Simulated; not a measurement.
# MnO3(NH2) (MnH2NO3): an energy map over two coordinates

A grid of calculations on MnO3(NH2) (H₂MnNO₃), to see where the energy is lowest and how it rises around there.

The runs use an electronic-structure code; RKS PBE-D4/def2-SVP.

**1. Starting geometry**

7 atoms, charge 0, spin multiplicity 1.

Atoms are counted from 1 here; the program's logs count them from 0.

Bond lengths: Mn1–O2 1.577 Å, Mn1–O3 1.571 Å, Mn1–O4 1.571 Å, Mn1–N5 1.801 Å, N5–H6 1.027 Å, N5–H7 1.027 Å. Angles: O2–Mn1–O3 110.4°, O2–Mn1–O4 110.4°, O2–Mn1–N5 110.7°, O3–Mn1–O4 113.8°, O3–Mn1–N5 105.6°, O4–Mn1–N5 105.7°, Mn1–N5–H6 116.0°, Mn1–N5–H7 116.1°, H6–N5–H7 112.4°.

Geometry (Å):

```xyz
7

Mn    0.33710    0.58925    0.19728
O     0.29704    0.50148    1.77174
O     1.82011    0.53641   -0.31753
O    -0.46232    1.84639   -0.30108
N    -0.48305   -0.83479   -0.54015
H    -0.01127   -1.73949   -0.41927
H    -1.49762   -0.89926   -0.39099
```

This geometry comes from a loose relaxation at PBE in a small basis, which is not shown.

**2. Relaxing the molecule**

input.yaml

```yaml
crystal:
  periodic: [false, false, false]
  atoms:
    - { symbol: Mn, position_ang: [0.337101, 0.589255, 0.197284] }
    - { symbol: O, position_ang: [0.297044, 0.501481, 1.771738] }
    - { symbol: O, position_ang: [1.820111, 0.53641, -0.317534] }
    - { symbol: O, position_ang: [-0.462316, 1.846391, -0.301077] }
    - { symbol: "N", position_ang: [-0.48305, -0.834787, -0.540151] }
    - { symbol: H, position_ang: [-0.011272, -1.739493, -0.419268] }
    - { symbol: H, position_ang: [-1.497618, -0.899257, -0.390992] }
basis:
  gaussian: { orbitals: def2-SVP }
hamiltonian:
  xc: pbe
  dispersion: d4
output:
  forces: true
relax:
  f_tol: 0.003
  max_steps: 120
```

Started as:

```sh
$ dft run input.yaml --threads 1 --pin off --max-ram 2560MiB --backend cpu --events-out ev --progress --plain --runs-dir out
```

The program printed, shortened:

```text
Warning: RAYON_NUM_THREADS=1 ignored (pool sized by the plan → 1); use --threads N
[...]
Functional definition: PBE
[...]
1144 factors; their error is unknown
[...]
mean field -38960.58751303 eV, -1431.7751826691 hartree, gradient 7.0e-6 eV, S^2 0.000000; 0 other end points of the search recorded, 0 dependent functions left out
[...]
reference -38960.58759431 eV, -1431.7751856562 hartree; 29, 29 occupied and 68, 68 virtual orbitals, 1144 factors
relax step   1: F+E_penalty+E_count = -38960.74552703 eV  Δ(F+E_penalty+E_count) = +0.000e0 eV  max|allowed force component| = 1.689e-2 eV/Å  Δτ_max = 0.0000 Å  (66 SCF iters, accepted)
[...]
relax step   5: F+E_penalty+E_count = -38960.74559452 eV  Δ(F+E_penalty+E_count) = -3.684e-6 eV  max|allowed force component| = 1.551e-3 eV/Å  Δτ_max = 0.0010 Å  (26 SCF iters, accepted)
[...]
relax step   6: F+E_penalty+E_count = -38960.74559936 eV  Δ(F+E_penalty+E_count) = -4.843e-6 eV  max|allowed force component| = 9.020e-4 eV/Å  Δτ_max = 0.0033 Å  (28 SCF iters, accepted)
1144 factors; their error is unknown
mean field -38960.58762687 eV, -1431.7751868527 hartree, gradient 8.2e-6 eV, S^2 0.000000; 1 other end points of the search recorded, 0 dependent functions left out
[...]
reference -38960.58770815 eV, -1431.7751898398 hartree; 29, 29 occupied and 68, 68 virtual orbitals, 1144 factors
Total energy: -38960.74568064 eV, -1431.7809952218 hartree
Atom 0 at     0.337825     0.589187     0.198327 Å, force     0.000450     0.000631     0.000276 eV/Å
Atom 1 at     0.301917     0.502890     1.773338 Å, force    -0.000609     0.000282    -0.000211 eV/Å
Atom 2 at     1.820460     0.540165    -0.318713 Å, force     0.000295    -0.000010    -0.000554 eV/Å
Atom 3 at    -0.464263     1.844986    -0.299387 Å, force     0.000050    -0.000495     0.000808 eV/Å
Atom 4 at    -0.482025    -0.835976    -0.538078 Å, force    -0.000649    -0.000330    -0.000902 eV/Å
Atom 5 at    -0.015456    -1.743241    -0.415174 Å, force     0.000181    -0.000406     0.000576 eV/Å
Atom 6 at    -1.498459    -0.898010    -0.400313 Å, force     0.000282     0.000328     0.000007 eV/Å
Dipole moment:    -0.335601    -0.587104    -0.100210 e Å
```

Run time: 27 s. Hardware: 1 thread of Arm Neoverse V2, shared host; peak memory 0.14 GiB.

Step by step:

```tsv
step	energy from step 1 (eV)	largest force component (eV/Å)
1	0.0000	0.0169
2	0.0000	0.0078
3	-0.0001	0.0035
4	0.0000	0.0122
5	-0.0001	0.0016
6	-0.0001	0.0009
```

Bonds that changed most:

```tsv
bond	before (Å)	after (Å)	change (Å)
Mn1–O2	1.577	1.578	+0.000
Mn1–N5	1.801	1.802	+0.000
Mn1–O3	1.571	1.571	+0.000
N5–H6	1.027	1.028	+0.000
N5–H7	1.027	1.028	+0.000
Mn1–O4	1.571	1.571	+0.000
```

**3. The grid**

The axes are (1) umbrella angle at N5 (between each of its bonds and their common axis; 90 is planar): 9 values from 64.8 to 115.2 °; (2) change of the bonds N5–Mn1, N5–H6, N5–H7, all alike: 9 values from −0.141 to 0.219 Å.

Nothing else is relaxed (all other coordinates rigid). Energies count from the relaxed molecule at the same level. Points are written as (first, second).

Below, 3 of the grid's runs; all are launched alike.

**4. The run at (83.7°, −0.006 Å)**

input.yaml

```yaml
crystal:
  periodic: [false, false, false]
  atoms:
    - { symbol: Mn, position_ang: [0.405381, 0.718089, -0.391977] }
    - { symbol: O, position_ang: [0.631534, 1.092523, 1.123955] }
    - { symbol: O, position_ang: [1.783499, 0.489277, -1.110572] }
    - { symbol: O, position_ang: [-0.501883, 1.79295, -1.091719] }
    - { symbol: "N", position_ang: [-0.482025, -0.835976, -0.538078] }
    - { symbol: H, position_ang: [0.021788, -1.697426, -0.756489] }
    - { symbol: H, position_ang: [-1.483179, -0.839675, -0.741414] }
basis:
  gaussian: { orbitals: def2-SVP }
hamiltonian:
  xc: pbe
  dispersion: d4
output:
  forces: true
```

Started as:

```sh
$ dft run input.yaml --threads 1 --pin off --max-ram 2560MiB --backend cpu --events-out ev --progress --plain --runs-dir out
```

The program printed, shortened:

```text
Warning: RAYON_NUM_THREADS=1 ignored (pool sized by the plan → 1); use --threads N
[...]
[... 1 set-up line as earlier in the session ...]
[...]
1144 factors; their error is unknown
[...]
mean field -38960.52823631 eV, -1431.7730042899 hartree, gradient 1.8e-5 eV, S^2 0.000000; 1 other end points of the search recorded, 0 dependent functions left out
[...]
reference -38960.52831732 eV, -1431.7730072669 hartree; 29, 29 occupied and 68, 68 virtual orbitals, 1144 factors
Total energy: -38960.68657579 eV, -1431.7788231585 hartree
Atom 0 at     0.405381     0.718089    -0.391977 Å, force    -0.111466    -0.194774    -0.143147 eV/Å
Atom 1 at     0.631534     1.092523     1.123955 Å, force     0.010044     0.018189     0.108166 eV/Å
Atom 2 at     1.783499     0.489277    -1.110572 Å, force     0.015436     0.064638     0.000519 eV/Å
Atom 3 at    -0.501883     1.792950    -1.091719 Å, force     0.048160     0.046486     0.001484 eV/Å
Atom 4 at    -0.482025    -0.835976    -0.538078 Å, force     0.111228     0.196185    -0.023103 eV/Å
Atom 5 at     0.021788    -1.697426    -0.756489 Å, force    -0.009951    -0.080921     0.027617 eV/Å
Atom 6 at    -1.483179    -0.839675    -0.741414 Å, force    -0.063451    -0.049803     0.028464 eV/Å
Dipole moment:    -0.346388    -0.604526    -0.189592 e Å
```

It took 6 s on 1 thread of Arm Neoverse V2, shared host; peak memory 0.13 GiB.

Energy on the map's scale: 0.06 eV.

**5. Point (71.1°, −0.096 Å)**

input.yaml

```yaml
crystal:
  periodic: [false, false, false]
  atoms:
    - { symbol: Mn, position_ang: [0.352784, 0.632544, -0.773445] }
    - { symbol: O, position_ang: [0.736502, 1.285693, 0.610589] }
    - { symbol: O, position_ang: [1.648064, 0.259984, -1.580532] }
    - { symbol: O, position_ang: [-0.637769, 1.562865, -1.561736] }
    - { symbol: "N", position_ang: [-0.482025, -0.835976, -0.538078] }
    - { symbol: H, position_ang: [-0.026983, -1.549037, -0.928365] }
    - { symbol: H, position_ang: [-1.333263, -0.804526, -0.915285] }
basis:
  gaussian: { orbitals: def2-SVP }
hamiltonian:
  xc: pbe
  dispersion: d4
output:
  forces: true
```

Started as:

```sh
$ dft run input.yaml --threads 1 --pin off --max-ram 2560MiB --backend cpu --events-out ev --progress --plain --runs-dir out
```

The program printed, shortened:

```text
Warning: RAYON_NUM_THREADS=1 ignored (pool sized by the plan → 1); use --threads N
[...]
[... 1 set-up line as earlier in the session ...]
[...]
1144 factors; their error is unknown
[...]
mean field -38959.79217276 eV, -1431.7459544534 hartree, gradient 1.7e-5 eV, S^2 0.000000; 0 other end points of the search recorded, 0 dependent functions left out
[...]
reference -38959.79225412 eV, -1431.7459574432 hartree; 29, 29 occupied and 68, 68 virtual orbitals, 1144 factors
Total energy: -38959.95476842 eV, -1431.7519297336 hartree
Atom 0 at     0.352784     0.632544    -0.773445 Å, force     1.578320     2.771785    -0.233643 eV/Å
Atom 1 at     0.736502     1.285693     0.610589 Å, force    -0.029274    -0.050513     0.083380 eV/Å
Atom 2 at     1.648064     0.259984    -1.580532 Å, force     0.057817     0.095286    -0.104279 eV/Å
Atom 3 at    -0.637769     1.562865    -1.561736 Å, force     0.051879     0.098982    -0.103195 eV/Å
Atom 4 at    -0.482025    -0.835976    -0.538078 Å, force     0.774169     1.291254     3.969347 eV/Å
Atom 5 at    -0.026983    -1.549037    -0.928365 Å, force     2.917911    -4.460244    -1.847832 eV/Å
Atom 6 at    -1.333263    -0.804526    -0.915285 Å, force    -5.350823     0.253449    -1.763778 eV/Å
Dipole moment:    -0.319043    -0.556392    -0.196013 e Å
```

Wall time 5.2 s (1 thread of Arm Neoverse V2, shared host); peak memory 0.13 GiB.

On the map this point reads 0.79 eV.

**6. The run at (102.6°, −0.006 Å)**

input.yaml

```yaml
crystal:
  periodic: [false, false, false]
  atoms:
    - { symbol: Mn, position_ang: [0.338491, 0.590683, 0.179801] }
    - { symbol: O, position_ang: [0.310228, 0.517779, 1.755644] }
    - { symbol: O, position_ang: [1.818608, 0.537362, -0.343985] }
    - { symbol: O, position_ang: [-0.466132, 1.842152, -0.324679] }
    - { symbol: "N", position_ang: [-0.482025, -0.835976, -0.538078] }
    - { symbol: H, position_ang: [-0.016249, -1.738224, -0.425699] }
    - { symbol: H, position_ang: [-1.493897, -0.896045, -0.410891] }
basis:
  gaussian: { orbitals: def2-SVP }
hamiltonian:
  xc: pbe
  dispersion: d4
output:
  forces: true
```

Started as:

```sh
$ dft run input.yaml --threads 1 --pin off --max-ram 2560MiB --backend cpu --events-out ev --progress --plain --runs-dir out
```

The program printed, shortened:

```text
Warning: RAYON_NUM_THREADS=1 ignored (pool sized by the plan → 1); use --threads N
[...]
[... 1 set-up line as earlier in the session ...]
[...]
1144 factors; their error is unknown
[...]
mean field -38960.58561252 eV, -1431.7751128267 hartree, gradient 1.9e-5 eV, S^2 0.000000; 0 other end points of the search recorded, 0 dependent functions left out
[...]
reference -38960.58569383 eV, -1431.7751158148 hartree; 29, 29 occupied and 68, 68 virtual orbitals, 1144 factors
Total energy: -38960.74392399 eV, -1431.7809306659 hartree
Atom 0 at     0.338491     0.590683     0.179801 Å, force     0.045212     0.078309     0.025020 eV/Å
Atom 1 at     0.310228     0.517779     1.755644 Å, force    -0.000002     0.001200     0.012628 eV/Å
Atom 2 at     1.818608     0.537362    -0.343985 Å, force     0.008513     0.001036     0.000764 eV/Å
Atom 3 at    -0.466132     1.842152    -0.324679 Å, force    -0.003301     0.007272     0.002181 eV/Å
Atom 4 at    -0.482025    -0.835976    -0.538078 Å, force     0.079590     0.142195    -0.095191 eV/Å
Atom 5 at    -0.016249    -1.738224    -0.425699 Å, force     0.109517    -0.214883     0.025826 eV/Å
Atom 6 at    -1.493897    -0.896045    -0.410891 Å, force    -0.239529    -0.015130     0.028772 eV/Å
Dipole moment:    -0.337467    -0.590306    -0.104502 e Å
```

It took 5.1 s on 1 thread of Arm Neoverse V2, shared host; peak memory 0.13 GiB.

On the map this point reads 0.0018 eV.

**7. All points together**

81 points were computed. Energies in eV, from the relaxed molecule at the same level:

```tsv
change of the bonds N5–Mn1, N5–H6, N5–H7, all alike (Å) ↓, umbrella angle at N5 (between each of its bonds and their common axis; 90 is planar) (°) →	64.8	71.1	77.4	83.7	90.0	96.3	102.6	108.9	115.2
0.219	1.52	1.63	1.77	1.87	1.89	1.82	1.68	1.52	1.42
0.174	1.08	1.14	1.24	1.32	1.33	1.27	1.15	1.04	0.97
0.129	0.70	0.71	0.78	0.83	0.83	0.78	0.69	0.61	0.59
0.084	0.41	0.38	0.41	0.43	0.43	0.38	0.32	0.28	0.30
0.039	0.24	0.17	0.16	0.16	0.15	0.11	0.08	0.07	0.13
−0.006	0.25	0.13	0.08	0.06	0.04	0.02	0.00	0.03	0.14
−0.051	0.48	0.31	0.23	0.18	0.16	0.14	0.15	0.21	0.37
−0.096	1.01	0.79	0.67	0.61	0.57	0.57	0.60	0.70	0.90
−0.141	1.92	1.66	1.50	1.42	1.38	1.38	1.43	1.57	1.82
```

The dipole moment (D) at each point:

```csv
"change of the bonds N5–Mn1, N5–H6, N5–H7, all alike (Å) ↓, umbrella angle at N5 (between each of its bonds and their common axis; 90 is planar) (°) →",64.8,71.1,77.4,83.7,90.0,96.3,102.6,108.9,115.2
0.219,2.60,2.89,3.17,3.39,3.47,3.38,3.17,2.88,2.60
0.174,2.66,2.95,3.21,3.40,3.47,3.40,3.20,2.93,2.65
0.129,2.72,3.00,3.25,3.42,3.48,3.41,3.23,2.98,2.70
0.084,2.77,3.04,3.28,3.43,3.48,3.42,3.25,3.02,2.75
0.039,2.82,3.09,3.30,3.45,3.49,3.43,3.28,3.05,2.79
−0.006,2.87,3.13,3.33,3.47,3.51,3.45,3.30,3.09,2.84
−0.051,2.92,3.17,3.37,3.49,3.53,3.48,3.34,3.13,2.88
−0.096,2.97,3.22,3.41,3.53,3.56,3.51,3.38,3.18,2.93
−0.141,3.03,3.28,3.46,3.58,3.61,3.55,3.42,3.23,2.98
```

**8. What came out**

| quantity | value |
| --- | --- |
| lowest point | (102.6°, −0.006 Å), 0.0018 eV |
| highest computed point | (64.8°, −0.141 Å), 1.92 eV above the lowest |
| dipole moment (D) | 2.60 at (115.2°, 0.219 Å) to 3.61 at (90.0°, −0.141 Å); 3.30 at the lowest point |
| time for the whole task | 12 min on 1 thread, shared host |

In words: The lowest computed point is at (102.6°, −0.006 Å), 0.0018 eV from the relaxed molecule at the same level. The grid is coarse, so the true minimum lies between grid points and may sit elsewhere than the lowest one. No other kind of well shows on this grid. The highest computed point, (64.8°, −0.141 Å), lies 1.92 eV above the lowest. Round the minimum the valley is somewhat tilted: raising the first coordinate shifts the best value of the second coordinate upwards (coupling k₁₂/√(k₁₁k₂₂) about −0.3).
